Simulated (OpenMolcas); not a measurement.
# [SiCl3]+ (SMILES Cl[Si+](Cl)Cl), step by step, part 2 of 3

OpenMolcas 26.06. The steps go on from the part before.

## (5) An energy scan at SC-NEVPT2(2,2)/ANO-R1 (sfX2C, RICD fitting, pt2 variant SC-NEVPT2) (run 4)

step4.inp reads:

```
>>> EXPORT MOLCAS_PRINT=2
>>> COPY $CurrDir/step2.RasOrb $Project.RasOrb
>>> ForEach K in (1, 2, 3, 4, 5, 6, 7, 8, 9)

&GATEWAY
 Coord = $CurrDir/point$K.xyz
 Basis = ANO-R1
 Group = NoSym
 RICD

&SEWARD

&RASSCF
 FileOrb = $Project.RasOrb
 Spin = 1
 Nactel = 2 0 0
 Inactive = 31
 Ras2 = 2
 OrbListing = Nothing
 OrbAppear = Compact

&CASPT2
 SC-NEVPT2
 Frozen = 20
>>> EndDo
```

Run with:

```bash
$ export MOLCAS_MEM=1860
$ pymolcas step4.inp > step4.log
```

Output:

```text
--- Start Module: gateway ---

                                              &GATEWAY

                       available to each process: 1.9 GB of memory, 1 thread

++    Symmetry information:
      ---------------------

                    Character Table for C1

                             E
                    a        1  x, y, xy, Rz, z, xz, Ry, yz, Rx, I
--

++    Basis set information:
      ----------------------

      Basis set label: CL.ANO-R...4S3P1D.

      Electronic valence basis set:
      ------------------
      Associated Effective Charge  17.000000 au
      Associated Actual Charge     17.000000 au
      Nuclear Model: Finite nucleus - Gaussian distribution
        Gaussian exponent, Xi/bohr**(-2):  3.84638E+08

      Shell  nPrim  nBasis  Cartesian Spherical Contaminant
         s      17       4        X
         p      11       3        X
         d       7       1                 X

      Basis set label: SI.ANO-R...4S3P1D.

      Electronic valence basis set:
      ------------------
      Associated Effective Charge  14.000000 au
      Associated Actual Charge     14.000000 au
      Nuclear Model: Finite nucleus - Gaussian distribution
        Gaussian exponent, Xi/bohr**(-2):  4.34677E+08

      Shell  nPrim  nBasis  Cartesian Spherical Contaminant
         s      16       4        X
         p      11       3        X
         d       7       1                 X

      Basis set label: CL.ANO-R...4S3P1D.

      Electronic valence basis set:
      ------------------
      Associated Effective Charge  17.000000 au
      Associated Actual Charge     17.000000 au
      Nuclear Model: Finite nucleus - Gaussian distribution
        Gaussian exponent, Xi/bohr**(-2):  3.84638E+08

      Shell  nPrim  nBasis  Cartesian Spherical Contaminant
         s      17       4        X
         p      11       3        X
         d       7       1                 X
--

++    Molecular structure info:
      -------------------------

                    ************************************************
                    **** Cartesian Coordinates / bohr, angstrom ****
                    ************************************************

     Center  Label                x              y              z                     x              y              z
        1      CL1             -2.646080      -1.058281       1.685071             -1.400245      -0.560018       0.891701
        2      SI2              0.000000      -0.000189      -0.000189              0.000000      -0.000100      -0.000100
        3      CL3              3.348595      -1.265361       0.849432              1.772000      -0.669600       0.449500
        4      CL4             -0.408181       2.441526      -2.721773             -0.216000       1.292000      -1.440300

                    ***************************************
                    *    InterNuclear Distances / bohr    *
                    ***************************************

               1 CL1           2 SI2           3 CL3           4 CL4
    1 CL1      0.000000
    2 SI2      3.310800        0.000000
    3 CL3      6.056178        3.679076        0.000000
    4 CL4      6.056163        3.679076        6.372431        0.000000

                    *******************************************
                    *    InterNuclear Distances / angstrom    *
                    *******************************************

               1 CL1           2 SI2           3 CL3           4 CL4
    1 CL1      0.000000
    2 SI2      1.752000        0.000000
    3 CL3      3.204791        1.946883        0.000000
    4 CL4      3.204783        1.946883        3.372145        0.000000
--

            Nuclear Potential Energy            342.05772278 au

--- Stop Module: gateway /rc=_RC_ALL_IS_WELL_ ---
--- Module gateway spent 1 second ---

--- Start Module: seward ---

                                              &SEWARD

                       available to each process: 1.9 GB of memory, 1 thread

               SEWARD will generate:
                  Multipole Moment integrals up to order  2
                  Kinetic Energy integrals
                  Nuclear Attraction integrals (finite nuclei - Gaussian type)
                  One-Electron Hamiltonian integrals
                  Velocity integrals
                  Relativistic X2C integrals
                  Orbital angular momentum around (  0.0775   0.0310  -0.0493 )
                  Velocity quadrupole around (  0.0775   0.0310  -0.0493 )
                  Atomic mean-field integrals
                  RI decomposed two-electron repulsion integrals stored Cholesky style
                   - acCD auxiliary basis
                   - CD Threshold:   1.00E-04

                   Integrals are discarded if absolute value <: 1.00E-14
                   Integral cutoff threshold is set to       <: 1.00E-16

            Nuclear Potential Energy            342.05772278 au

      Basis set specifications :
      Symmetry species         a
      Basis functions           72

--- Stop Module: seward /rc=_RC_ALL_IS_WELL_ ---
--- Module seward spent 2 seconds ---

--- Start Module: rasscf ---

                                              &RASSCF

                       available to each process: 1.9 GB of memory, 1 thread

      Header of the ONEINT file:
      --------------------------

      OrdInt status: non-squared

[... 78 lines left out ...]
                                         RASSCF iterations: Energy and convergence statistics
[... 23 lines left out ...]
      conf/sym  11     Coeff  Weight
[... 24 lines left out ...]
      Final state energy(ies):
[... 102 lines left out ...]
      Spin density orbitals for root   1 are written to the SPDORB.1 file
[... 93 lines left out ...]
      Reference energy:       -1672.1409534536
[... 16 lines left out ...]
      Total energy:           -1672.6125567737
[... 257 lines left out ...]
      Convergence after 17 iterations
[... 16 lines left out ...]
      Natural orbitals and occupation numbers for root  1
[... 23 lines left out ...]
::    RASSCF root number  1 Total energy:  -1672.17112767
[... 111 lines left out ...]
 ###    WARNING: User changed nr of frozen orbitals.                         ###
[... 84 lines left out ...]
      Total energy:           -1672.6450088323
[... 15 lines left out ...]
      Reference weight:           0.83062
[... 263 lines left out ...]
      Note: transformation to natural orbitals
[... 12 lines left out ...]
      *                                                    Final results                                                     *
[... 20 lines left out ...]
      Von Neumann Entropy (Root   1) =  0.10063
[... 155 lines left out ...]
      Imaginary shift                            0.00
[... 40 lines left out ...]
      Reference weight:           0.82862
[... 27 lines left out ...]
::    SC-NEVPT2 Root  1     Total energy:  -1672.63346287
[... 252 lines left out ...]
      printout of CI-coefficients larger than  0.05 for root  1
[... 12 lines left out ...]
++    Final optimization conditions:
[... 46 lines left out ...]
      Dipole Moment (debye):
[... 145 lines left out ...]
 Compute H0 matrices for state    1
[... 29 lines left out ...]
  FINAL SC-NEVPT2 RESULT:
[... 182 lines left out ...]
      Nuclear repulsion energy =  292.97722234
[... 91 lines left out ...]
      energy=   -1672.078186
[... 15 lines left out ...]
      RASSCF energy for state  1                  -1672.07818603
[... 111 lines left out ...]
      Natural orbitals for root   1 are written to the RASORB.1 file
[... 92 lines left out ...]
  FINAL PC-NEVPT2 RESULT:
[... 15 lines left out ...]
      Reference energy:       -1672.0781860259
[... 249 lines left out ...]
                                         RASSCF iterations: Energy and convergence statistics
[... 23 lines left out ...]
      conf/sym  11     Coeff  Weight
[... 24 lines left out ...]
      Final state energy(ies):
[... 102 lines left out ...]
      Spin density orbitals for root   1 are written to the SPDORB.1 file
[... 93 lines left out ...]
      Reference energy:       -1672.0473242412
[... 16 lines left out ...]
      Total energy:           -1672.5008527691
[... 257 lines left out ...]
      Convergence after 11 iterations
[... 16 lines left out ...]
      Natural orbitals and occupation numbers for root  1
[... 23 lines left out ...]
::    RASSCF root number  1 Total energy:  -1672.03652432
[... 111 lines left out ...]
 ###    WARNING: User changed nr of frozen orbitals.                         ###
[... 84 lines left out ...]
      Total energy:           -1672.4878016385
[... 15 lines left out ...]
      Reference weight:           0.83505
[... 263 lines left out ...]
      Note: transformation to natural orbitals
[... 12 lines left out ...]
      *                                                    Final results                                                     *
[... 20 lines left out ...]
      Von Neumann Entropy (Root   1) =  0.99574
[... 156 lines left out ...]
      Imaginary shift                            0.00
[... 40 lines left out ...]
      Reference weight:           0.83532
[... 27 lines left out ...]
::    SC-NEVPT2 Root  1     Total energy:  -1672.48513689
[... 252 lines left out ...]
      printout of CI-coefficients larger than  0.05 for root  1
[... 12 lines left out ...]
++    Final optimization conditions:
[... 46 lines left out ...]
      Dipole Moment (debye):
[... 24 lines left out ...]
                   CL1      SI2      CL3      CL4
      Nuclear     17.0000  14.0000  17.0000  17.0000
      Electronic -17.0000 -13.0139 -16.9931 -16.9931

      Total        0.0000   0.9861   0.0069   0.0069
--

      Natural Bond Order analysis for root number:  1

++    Natural Bond Order analysis
      ---------------------------
      Based on LoProp computed density
      -------------------------------------------------------------------------------------
      Atom A       Atom B       Bond Order
      -------------------------------------------------------------------------------------
      NBO located      1.001 non-bonded electrons on atom CL1
      NBO located      1.000 non-bonded electrons on atom CL1
      NBO located      1.000 non-bonded electrons on atom CL1
      NBO located      1.000 non-bonded electrons on atom CL1
      NBO located      1.000 non-bonded electrons on atom CL1
      NBO located      1.000 non-bonded electrons on atom CL1
      NBO located      0.997 non-bonded electrons on atom SI2
      NBO located      1.000 non-bonded electrons on atom SI2
      NBO located      0.999 non-bonded electrons on atom SI2
      NBO located      0.999 non-bonded electrons on atom SI2
      NBO located      0.999 non-bonded electrons on atom SI2
      NBO located      0.970 non-bonded electrons on atom CL3
      NBO located      0.998 non-bonded electrons on atom CL3
      NBO located      1.000 non-bonded electrons on atom CL3
      NBO located      1.000 non-bonded electrons on atom CL3
      NBO located      1.000 non-bonded electrons on atom CL3
      NBO located      1.000 non-bonded electrons on atom CL3
      NBO located      0.983 non-bonded electrons on atom CL4
      NBO located      0.998 non-bonded electrons on atom CL4
      NBO located      1.000 non-bonded electrons on atom CL4
      NBO located      1.000 non-bonded electrons on atom CL4
      NBO located      1.000 non-bonded electrons on atom CL4
      NBO located      1.000 non-bonded electrons on atom CL4
      The remaining   10.051 electrons are to be considered as diffuse
--

--

      Average orbitals are written to the RASORB file
      Natural orbitals for root   1 are written to the RASORB.1 file
      Spin density orbitals for root   1 are written to the SPDORB.1 file

--- Stop Module: rasscf /rc=_RC_ALL_IS_WELL_ ---
--- Module rasscf spent 1 second ---

--- Start Module: caspt2 ---

                                              &CASPT2

                       available to each process: 1.9 GB of memory, 1 thread

 ###############################################################################
 ###    WARNING: User changed nr of frozen orbitals.                         ###
 ###############################################################################

++    Wave function specifications:
      -----------------------------

      Number of closed shell electrons          22
      Number of electrons in active shells       2
      Max number of holes in RAS1 space          0
      Max number of electrons in RAS3 space      0
      Number of inactive orbitals               11
      Number of active orbitals                  2
      Number of secondary orbitals              39
      Spin quantum number                      0.0
      State symmetry                             1
      Number of CSFs                             3
      Number of CASSCF root(s) available         1
      NEVPT2 state passed to geometry opt.       1
      A file JOBMIX will be created
      This is a CASSCF or RASSCF reference function
--

++    Orbital specifications:
      -----------------------

      Symmetry species                           1
                                                 a
      Frozen orbitals                           20
      Inactive orbitals                         11
      Active orbitals                            2
      Secondary orbitals                        39
      Deleted orbitals                           0
      Number of basis functions                 72
--

++    NEVPT2 specifications:
      ----------------------

      Type of calculation                        SS-NEVPT2
      Internal contraction for energies          partially and strongly contracted
                                                 (PC-NEVPT2 and SC-NEVPT2)
      Denominator threshold for SC-NEVPT2        1.00E-09
      Fock operator                              state-specific
      0th-order Hamiltonian                      DYALL
      IPEA shift                                 0.00
      Real shift                                 0.00
      Imaginary shift                            0.00
      The input orbitals will be transformed to quasi-canonical
--

--------------------------------------------------------------------------------
 Estimated memory requirements:
  POLY3 :                   250070
  RHS:                      363776
  SIGMA :                   352960
  PRPCTL:                        0
 Available workspace:    232488862

++ NEVPT2 computation for group   1

********************************************************************************
 Multi-State initialization phase begins for group   1
--------------------------------------------------------------------------------
********************************************************************************
 Compute H0 matrices for state    1
--------------------------------------------------------------------------------
--------------------------------------------------------------------------------
 H0 matrices have been computed.

********************************************************************************
  NEVPT2 EQUATION SOLUTION
--------------------------------------------------------------------------------

  Total nr of NEVPT2 parameters:
   Before reduction:      142301
   After  reduction:      137797

 Variance of |WF0>:       1.1003638174
-----------------------------------------------------------------------------------------------------------------------------

  FINAL PC-NEVPT2 RESULT:

      Reference energy:       -1672.0350637265
      E2 (Non-variational):      -0.4500770539
      E2 (Variational):          -0.4500770539
      Total energy:           -1672.4851407805
      Residual norm:              0.0000000000
      Reference weight:           0.83544

      Contributions to the PC-NEVPT2 correlation energy
      Active & Virtual Only:         -0.0000050178
      One Inactive Excited:          -0.0610580457
      Two Inactive Excited:          -0.3890139904

  FINAL SC-NEVPT2 RESULT:

      Reference energy:       -1672.0350637265
      E2 (Non-variational):      -0.4500766340
      E2 (Variational):          -0.4500766340
      Total energy:           -1672.4851403606
      Residual norm:              0.0000000000
      Reference weight:           0.83544

      Contributions to the SC-NEVPT2 correlation energy
      Active & Virtual only:         -0.0000050366
      One Inactive Excited:          -0.0610576259
      Two Inactive Excited:          -0.3890139715

   (Skip denominator check etc. with SC-NEVPT2 wavefunction)

   (Skipping property calculation,
    use PROP keyword to activate)
--

  Total SC-NEVPT2 energies:
::    SC-NEVPT2 Root  1     Total energy:  -1672.48514036

  A NEW JOBIPH FILE NAMED 'JOBMIX' IS PREPARED.
********************************************************************************
--- Stop Module: caspt2 /rc=_RC_ALL_IS_WELL_ ---

>>> END FOREACH

.##################.
.# Happy landing! #.
.##################.

    Timing: Wall=64.70 User=58.78 System=5.80
```

It took 65 s on 1 thread of Arm Neoverse V1, shared host; peak memory 0.086 GiB.

The scan, from its lowest point:

```
Si2–Cl1 (Å)  energy (kJ/mol)
      1.752             85.0
      1.947              0.0
      2.142             30.1
      2.434            142.3
      2.823            283.4
      3.310            378.3
      3.894            412.6
      4.673            419.6
      5.841            419.5
```

[end of part 2 of 3]
